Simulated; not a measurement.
**One shape, several levels: C2F6 (hexafluoroethane)**

Aim: a comparison of 6 runs (B2PLYP/6-31G*, BLYP/6-31G*, HSE06/6-31G*, r2SCAN0/6-31G*, wB97M-V/6-31G*, CCSD(T)/6-31G*) of C2F6 (hexafluoroethane). 

The calculation is run with an electronic-structure code.

46 further runs of the same task are left out: 7 that didn't finish, 39 set aside as unsound or not needed. Runs told in other sessions of the task aren't counted.

**1. The system as given**

C2F6 has 8 atoms, charge 0, and is taken as a singlet. As SMILES, `FC(F)(F)C(F)(F)F`. The C2–F4 distance was set to 1.988 Å, away from the relaxed value. At this shape a bond of the SMILES string is far longer than usual.

Bond lengths: F1–C2 1.325 Å, C2–F3 1.325 Å, C2–C5 1.549 Å, C5–F6 1.325 Å, C5–F7 1.325 Å, C5–F8 1.325 Å. Angles: F1–C2–F3 109.1°, F1–C2–C5 109.8°, F3–C2–C5 109.8°, C2–C5–F6 109.8°, C2–C5–F7 109.8°, C2–C5–F8 109.8°, F6–C5–F7 109.1°, F6–C5–F8 109.1°, F7–C5–F8 109.1°. A long bond or contact: C2–F4 1.988 Å.

**2. The energy at B2PLYP/6-31G(d) (spherical functions) (run 1)**

in.yaml

```yaml
crystal:
  periodic: [false, false, false]
  atoms:
    - {symbol: F, position_ang: [1.157617, -0.227594, 1.525163]}
    - {symbol: C, position_ang: [0.754697, 0.142366, 0.318253]}
    - {symbol: F, position_ang: [1.688117, 0.900946, -0.237757]}
    - {symbol: F, position_ang: [0.478560, -1.476610, -0.801220]}
    - {symbol: C, position_ang: [-0.570623, 0.936936, 0.428053]}
    - {symbol: F, position_ang: [-0.384953, 2.019336, 1.169523]}
    - {symbol: F, position_ang: [-0.976633, 1.301866, -0.779337]}
    - {symbol: F, position_ang: [-1.502453, 0.180416, 0.989473]}
basis:
  gaussian: {orbitals: 6-31G_st_-spherical.json}
hamiltonian: {xc: {name: B2PLYP}}
correlation: {frozen_orbitals: {C: 1, F: 1}}
accuracy: high
output: {orbitals: {seedname: orbitals}}
```

The basis set 6-31G* is read from a file made from the Basis Set Exchange's data (not shown).

The run is started by

```
$ dft run in.yaml --threads 1 --pin off --max-ram 3480MiB --events-out events.jsonl --progress --plain --runs-dir runs
```

The log of the run:

```text
Warning: RAYON_NUM_THREADS=1 ignored (pool sized by the plan → 1); use --threads N
Functional definition: B2PLYP
  name "B2PLYP"
  parameter a = 0.53
  parameter c = 0.27
  exchange = (1 - a)*b88_x + a*exact_x
  correlation = (1 - c)*lyp_c + c*(mp2_os + mp2_ss)
2551 factors; integrals over basis functions are off by at most 4.5e-9 eV
mean field evaluation 1: about -18336.8913 eV, gradient 6.6e1 eV
mean field evaluation 2: about -18337.2807 eV, gradient 6.7e1 eV
mean field evaluation 4: about -18345.2109 eV, gradient 1.7e1 eV
mean field evaluation 8: about -18345.7626 eV, gradient 1.4e0 eV
mean field evaluation 16: about -18345.7674 eV, gradient 1.7e-3 eV
mean field -18345.76737347 eV, -674.1945157674 hartree, gradient 6.3e-8 eV, S^2 0.000000; 0 other end points of the search recorded, 0 dependent functions left out; unrestricted orbitals would lower it
8 core orbitals not correlated: weight in the atoms' cores, before any rotation towards them, 1.000 or more for the frozen orbitals, at most 0.000 for the correlated occupied ones
reference -18345.76738825 eV, -674.1945163104 hartree; 25, 25 occupied and 79, 79 virtual orbitals, 2551 factors
second order -43.15208762 eV of doubles, -0.00000000 eV of singles
Total energy: -18357.41845191 eV, -674.6226850024 hartree
```

Wall time 24 s (1 thread of Intel Xeon Platinum 8259CL at 2.50GHz (Skylake/Cascade Lake), shared host); peak memory 0.52 GiB.

**3. The energy at BLYP/6-31G(d) (spherical functions) (run 2)**

run.yaml

```yaml
basis:
  gaussian:
    orbitals: 6-31G_st_-spherical.json
crystal:
  periodic: [false, false, false]
  atoms:
    - {symbol: F, position_ang: [1.157617, -0.227594, 1.525163]}
    - {symbol: C, position_ang: [0.754697, 0.142366, 0.318253]}
    - {symbol: F, position_ang: [1.688117, 0.900946, -0.237757]}
    - {symbol: F, position_ang: [0.478560, -1.476610, -0.801220]}
    - {symbol: C, position_ang: [-0.570623, 0.936936, 0.428053]}
    - {symbol: F, position_ang: [-0.384953, 2.019336, 1.169523]}
    - {symbol: F, position_ang: [-0.976633, 1.301866, -0.779337]}
    - {symbol: F, position_ang: [-1.502453, 0.180416, 0.989473]}
hamiltonian:
  xc: {name: BLYP}
accuracy: high
output: {orbitals: {seedname: orbitals}}
```

The basis set 6-31G* is read from a file made from the Basis Set Exchange's data (not shown).

The run is started by

```
$ dft run run.yaml --threads 1 --pin off --max-ram 3480MiB --events-out events.jsonl --progress --plain --runs-dir runs
```

The log of the run:

```text
Warning: RAYON_NUM_THREADS=1 ignored (pool sized by the plan → 1); use --threads N
Functional definition: BLYP
  name "BLYP"
  parameter beta = 0.0042
  parameter a = 0.04918
  parameter b = 0.132
  parameter c = 0.2533
  parameter d = 0.349
  exchange = b88_x(beta = beta)
  correlation = lyp_c(a = a, b = b, c = c, d = d)
2551 factors; integrals over basis functions are off by at most 4.5e-9 eV
mean field evaluation 1: about -18363.6612 eV, gradient 6.2e1 eV
mean field evaluation 2: about -18176.2897 eV, gradient 3.0e2 eV
mean field evaluation 4: about -18364.9591 eV, gradient 5.1e1 eV
mean field evaluation 8: about -18370.0212 eV, gradient 5.8e-1 eV
mean field evaluation 16: about -18370.0048 eV, gradient 9.6e-4 eV
mean field -18370.00479667 eV, -675.0852246413 hartree, gradient 9.6e-8 eV, S^2 0.000000; 0 other end points of the search recorded, 0 dependent functions left out
reference -18370.00482826 eV, -675.0852258022 hartree; 33, 33 occupied and 79, 79 virtual orbitals, 2551 factors
Total energy: -18370.00482826 eV, -675.0852258022 hartree
```

Run time: 11 s. Hardware: 1 thread of Intel Xeon Platinum 8259CL at 2.50GHz (Skylake/Cascade Lake), shared host; peak memory 0.35 GiB.

Runs 3 to 5 aren't shown in full; the table further down has their settings and results.

**4. The energy at CCSD(T)/6-31G(d) (spherical functions) (run 6)**

in.yaml, as its differences from that of step 2:

```diff
@@ -12,6 +12,10 @@
 basis:
-  gaussian: {orbitals: 6-31G_st_-spherical.json}
-hamiltonian: {xc: {name: B2PLYP}}
-correlation: {frozen_orbitals: {C: 1, F: 1}}
+  gaussian:
+    orbitals: 6-31G_st_-spherical.json
 accuracy: high
-output: {orbitals: {seedname: orbitals}}
+correlation:
+  method: ccsd_t
+  frozen_orbitals: {C: 1, F: 1}
+scf:
+  omitted_lower_state_checks: [cluster_reference, increment]
+total_charge: 0
```

The basis set 6-31G* is read from a file made from the Basis Set Exchange's data (not shown).

The run is started by

```
$ dft run in.yaml --threads 1 --pin off --max-ram 3480MiB --events-out events.jsonl --progress --plain --runs-dir runs
```

The log of the run, cut to the lines that bear on the results:

```text
Warning: RAYON_NUM_THREADS=1 ignored (pool sized by the plan → 1); use --threads N
Functional definition: HF
  name "HF"
[...]
2551 factors; integrals over basis functions are off by at most 4.5e-9 eV
[...]
mean field -18292.24307808 eV, -672.2275341918 hartree, gradient 2.1e-8 eV, S^2 0.000000; 0 other end points of the search recorded, 0 dependent functions left out; unrestricted orbitals would lower it
8 core orbitals not correlated: weight in the atoms' cores, before any rotation towards them, 1.000 or more for the frozen orbitals, at most 0.000 for the correlated occupied ones
reference -18292.24307808 eV, -672.2275341918 hartree; 25, 25 occupied and 79, 79 virtual orbitals, 2551 factors
second order -35.23757878 eV of doubles, -0.00000000 eV of singles
cycle   1  -34.22739884 eV  change     1.0e0 eV  update   1.7e-1
[...]
cycle  26  -35.41531074 eV  change   1.8e-10 eV  update   1.9e-9
perturbative correction -1.00343651 eV, -0.0368756117 hartree
Total energy: -18328.66182533 eV, -673.5658984677 hartree
Checks for a lower state left out: cluster_reference, increment
```

It took 2.6 min on 1 thread of Intel Xeon Platinum 8259CL at 2.50GHz (Skylake/Cascade Lake), shared host; peak memory 1.2 GiB.

**5. All runs side by side**

| run | level | frozen core orbitals | energy (Eh) | HOMO energy (eV) | LUMO energy (eV) | HOMO–LUMO gap (eV) | wall time |
| --- | --- | --- | --- | --- | --- | --- | --- |
| 1 | B2PLYP/6-31G* (spherical functions) | 8 | -674.622685 | -12.02 | -1.96 | 10.06 | 24 s |
| 2 | BLYP/6-31G* (spherical functions) | – | -675.085226 | -7.20 | -4.02 | 3.18 | 11 s |
| 3 | HSE06/6-31G* (spherical functions) | – | -674.479662 | -9.40 | -3.77 | 5.63 | 16 s |
| 4 | r2SCAN0/6-31G* (spherical functions) | – | -674.777034 | -10.30 | -3.43 | 6.87 | 26 s |
| 5 | wB97M-V/6-31G* (spherical functions) | – | -674.994482 | -12.32 | -0.94 | 11.38 | 1.8 min |
| 6 | CCSD(T)/6-31G* (spherical functions) | 8 | -673.565898 | – | – | – | 2.6 min |

**6. What came out**

| quantity | value |
| --- | --- |
| run 6: total energy | -673.56590 Eh |
| run 6: correlation energy (8 core orbitals frozen) | -1338.4 mEh |
| run 6: (T) correction | -36.88 mEh |
| run 6: T1 diagnostic | 0.017 |

In words: Over runs 1, 2, 3, 4, 5 the HOMO–LUMO gap runs from 3.18 eV (BLYP/6-31G*) to 11.38 eV (wB97M-V/6-31G*). Totals of different functionals can't be ranked against each other. In runs 1, 6 the log says that unrestricted orbitals would lower the reference, so the values rest on an unstable closed-shell determinant (other closed-shell runs at this shape may share the fault). In all runs a closed-shell determinant meets a far-stretched bond; if it breaks into open shells, such a determinant describes it badly, and no broken-symmetry solution was shown. All runs together took 5.6 min, the longest 2.6 min.
